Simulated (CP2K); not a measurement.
# AM1 run of C2H4ClSi (SMILES C=C[SiH]Cl)

Aim: the vertical doublet–quartet gap of C2H4ClSi at AM1, from 2 runs. 

The calculation is run with CP2K 2026.2.

7 further runs of the same task are left out: 4 that didn't finish, 3 set aside as unsound or not needed. Runs told in other sessions of the task aren't counted.

## 1. The structure to begin with

The species is C2H4ClSi (8 atoms), meant as a doublet with charge 0. SMILES: `C=C[SiH]Cl`. The coordinates come from a PBE0-D4/def2-TZVP relaxation.

Bond lengths: C1–C2 1.335 Å, C2–Si3 1.841 Å, Si3–Cl4 2.059 Å, C1–H5 1.087 Å, C1–H6 1.086 Å, C2–H7 1.088 Å, Si3–H8 1.489 Å. Angles: C1–C2–Si3 122.0°, C2–Si3–Cl4 111.3°, C1–C2–H7 119.1°, Si3–C2–H7 118.7°, C2–C1–H5 121.9°, C2–C1–H6 122.0°, C2–Si3–H8 111.0°, Cl4–Si3–H8 109.0°, H5–C1–H6 116.1°.

## 2. A single-point energy at AM1

Contents of run.inp:

```
&FORCE_EVAL
    METHOD QS
    &DFT
        CHARGE 0
        MULTIPLICITY 2
        UKS T
        &QS
            METHOD AM1
            EPS_DEFAULT 1.0E-10
            &SE
                &COULOMB
                    CUTOFF [angstrom] 50
                    RC_RANGE [angstrom] 0
                &END
                &EXCHANGE
                    CUTOFF [angstrom] 50
                    RC_RANGE [angstrom] 0
                &END
            &END
        &END
        &POISSON
            PERIODIC NONE
            POISSON_SOLVER ANALYTIC
        &END
        # SCF settings
        &SCF
            SCF_GUESS ATOMIC
            EPS_SCF 1.0E-07
            MAX_SCF 80
            ADDED_MOS 2
            &DIAGONALIZATION
                ALGORITHM STANDARD
            &END
            &MIXING
                METHOD DIRECT_P_MIXING
                ALPHA 0.4
            &END
        &END
        &PRINT
            &MOMENTS
                PERIODIC F
                REFERENCE COM
                MAX_MOMENT 1
            &END
            &MO ON
                ENERGIES T
                OCCUPATION_NUMBERS T
                NDIGITS 6
                &EACH
                    QS_SCF 0
                &END
                ADD_LAST NUMERIC
            &END
            &HIRSHFELD OFF
            &END
        &END
    &END
    &SUBSYS
        &CELL
            ABC [angstrom] 19.7 20.3 18
            PERIODIC NONE
        &END
        &COORD
            C      0.647000     1.027000    -0.659700
            C      0.628500    -0.066700     0.105400
            Si    -0.903600    -0.642600     0.947100
            Cl    -1.031600    -2.697900     0.941300
            H     -0.256900     1.588200    -0.880600
            H      1.563900     1.404900    -1.102500
            H      1.561300    -0.591000     0.301600
            H     -2.116300    -0.079100     0.291500
        &END
        &TOPOLOGY
            &CENTER_COORDINATES
            &END
        &END
    &END
&END

&GLOBAL
    PROJECT_NAME run
    RUN_TYPE ENERGY
    PRINT_LEVEL MEDIUM
&END
```

The run is started by

```console
OMP_NUM_THREADS=1 cp2k.psmp -i run.inp -o run.out
```

Output:

```text
CP2K| version string:                                       CP2K version 2026.2
[...]
 GLOBAL| Method name                                                        CP2K
[...]
 GLOBAL| Run type                                                         ENERGY
[...]
                             - Atoms:                                          8
[...]
                             - Spherical basis functions:                     20
[...]
 Number of electrons:                                                         12
[...]
     1 P_Mix/Diag. 0.40E+00    0.0     0.36536576       -23.4610499585 -2.35E+01
[...]
    52 DIIS/Diag.  0.92E-07    0.0     0.00000010       -28.2617151105 -1.21E-13
  *** SCF run converged in    52 steps ***
  Core-core repulsion energy [eV]:                           1140.06660763141213
  Core Hamiltonian energy [eV]:                             -1219.50504682763153
  Two-electron integral energy [eV]:                        -1379.20387823949227
  Electronic energy [eV]:                                   -1909.10698594737778
  Total energy [eV]:                                         -769.04037831596565
  Atomic reference energy [eV]:                               768.23323706137376
  Heat of formation [kcal/mol]:                               -18.61312098332996
[...]
 SE_DIPOLE| Moment [Debye]         -0.46267468      -2.10178692      -0.00870017
 SE_DIPOLE| Derivative [a.u.]       0.00000000       0.00000000       0.00000000
 ENERGY| Total FORCE_EVAL ( QS ) energy [hartree]            -28.261715110482097
[...]
```

Run time: 0.38 s. Hardware: 1 thread of Arm Neoverse V1, shared host; peak memory 0.14 GiB.

## 3. The quartet

Contents of gas.inp:

```
&FORCE_EVAL
  METHOD QUICKSTEP
  &DFT
    MULTIPLICITY 4
    SPIN_POLARIZED T
    &QS
      METHOD AM1
      EPS_DEFAULT 1.0E-10
      &SE
        &COULOMB
          CUTOFF [angstrom] 50
          RC_RANGE [angstrom] 0
        &END COULOMB
        &EXCHANGE
          CUTOFF [angstrom] 50
          RC_RANGE [angstrom] 0
        &END EXCHANGE
      &END SE
    &END QS
    &POISSON
      PERIODIC NONE
      POISSON_SOLVER ANALYTIC
    &END POISSON
    &SCF
      SCF_GUESS ATOMIC
      EPS_SCF 1.0E-07
      MAX_SCF 40
      &OT
        MINIMIZER CG
        PRECONDITIONER FULL_SINGLE_INVERSE
      &END OT
      &OUTER_SCF
        EPS_SCF 1.0E-07
        MAX_SCF 10
      &END OUTER_SCF
    &END SCF
    &PRINT
      &MOMENTS
        PERIODIC F
        REFERENCE COM
        MAX_MOMENT 1
      &END MOMENTS
      &MO_CUBES
        NLUMO 3
        NHOMO -1
        WRITE_CUBE F
      &END MO_CUBES
      &HIRSHFELD OFF
      &END HIRSHFELD
    &END PRINT
  &END DFT
  &SUBSYS
    &CELL
      ABC 19.7 20.3 18
      PERIODIC NONE
    &END CELL
    &COORD
      C      0.647000     1.027000    -0.659700
      C      0.628500    -0.066700     0.105400
      Si    -0.903600    -0.642600     0.947100
      Cl    -1.031600    -2.697900     0.941300
      H     -0.256900     1.588200    -0.880600
      H      1.563900     1.404900    -1.102500
      H      1.561300    -0.591000     0.301600
      H     -2.116300    -0.079100     0.291500
    &END COORD
    &TOPOLOGY
      &CENTER_COORDINATES
      &END CENTER_COORDINATES
    &END TOPOLOGY
  &END SUBSYS
&END FORCE_EVAL
&GLOBAL
  PROJECT_NAME gas
  RUN_TYPE ENERGY
  PRINT_LEVEL MEDIUM
&END GLOBAL
```

The run is started by

```console
OMP_NUM_THREADS=1 cp2k.psmp gas.inp > gas.out
```

Output:

```text
CP2K| version string:                                       CP2K version 2026.2
[...]
 GLOBAL| Method name                                                        CP2K
[...]
 GLOBAL| Run type                                                         ENERGY
[...]
                             - Atoms:                                          8
[...]
                             - Spherical basis functions:                     20
[...]
 Number of electrons:                                                         13
[...]
     1 OT CG       0.80E-01    0.0     0.20124368       -24.1281407223 -2.41E+01
[...]
    24 OT CG       0.53E+00    0.0     0.00000009       -28.1604084312 -2.00E-12
  *** SCF run converged in    24 steps ***
  Core-core repulsion energy [eV]:                           1140.06660763141213
  Core Hamiltonian energy [eV]:                             -1215.80600638423221
  Two-electron integral energy [eV]:                        -1381.08856925375790
  Electronic energy [eV]:                                   -1906.35029101111081
  Total energy [eV]:                                         -766.28368337969903
  Atomic reference energy [eV]:                               768.23323706137376
  Heat of formation [kcal/mol]:                                44.95777948911090
[...]
 SE_DIPOLE| Moment [Debye]         -0.29800468      -1.72025905      -0.23141464
 SE_DIPOLE| Derivative [a.u.]       0.00000000       0.00000000       0.00000000
 *** WARNING in qs_scf_post_se.F:140 :: Printing of MO cube files not ***
 *** implemented for Semi-Empirical method.                           ***
 ENERGY| Total FORCE_EVAL ( QS ) energy [hartree]            -28.160408431233499
[...]
```

Wall time 1.6 s (1 thread of Arm Neoverse V1, shared host); peak memory 0.14 GiB.

## 4. Results

At AM1:

| quantity | value |
| --- | --- |
| doublet: total energy | -28.26172 Eh |
| doublet: dipole moment | 2.15 D |
| doublet: HOMO energy (highest over α and β) | -8.93 eV |
| doublet: LUMO energy (lowest over α and β) | -1.12 eV |
| doublet: heat of formation | -18.6 kcal/mol |
| quartet: total energy | -28.16041 Eh |
| quartet: dipole moment | 1.76 D |
| quartet: heat of formation | 45.0 kcal/mol |
| vertical energy of the quartet above the doublet | 2.757 eV |

At this shape the quartet lies 2.76 eV (64 kcal/mol) above the doublet.
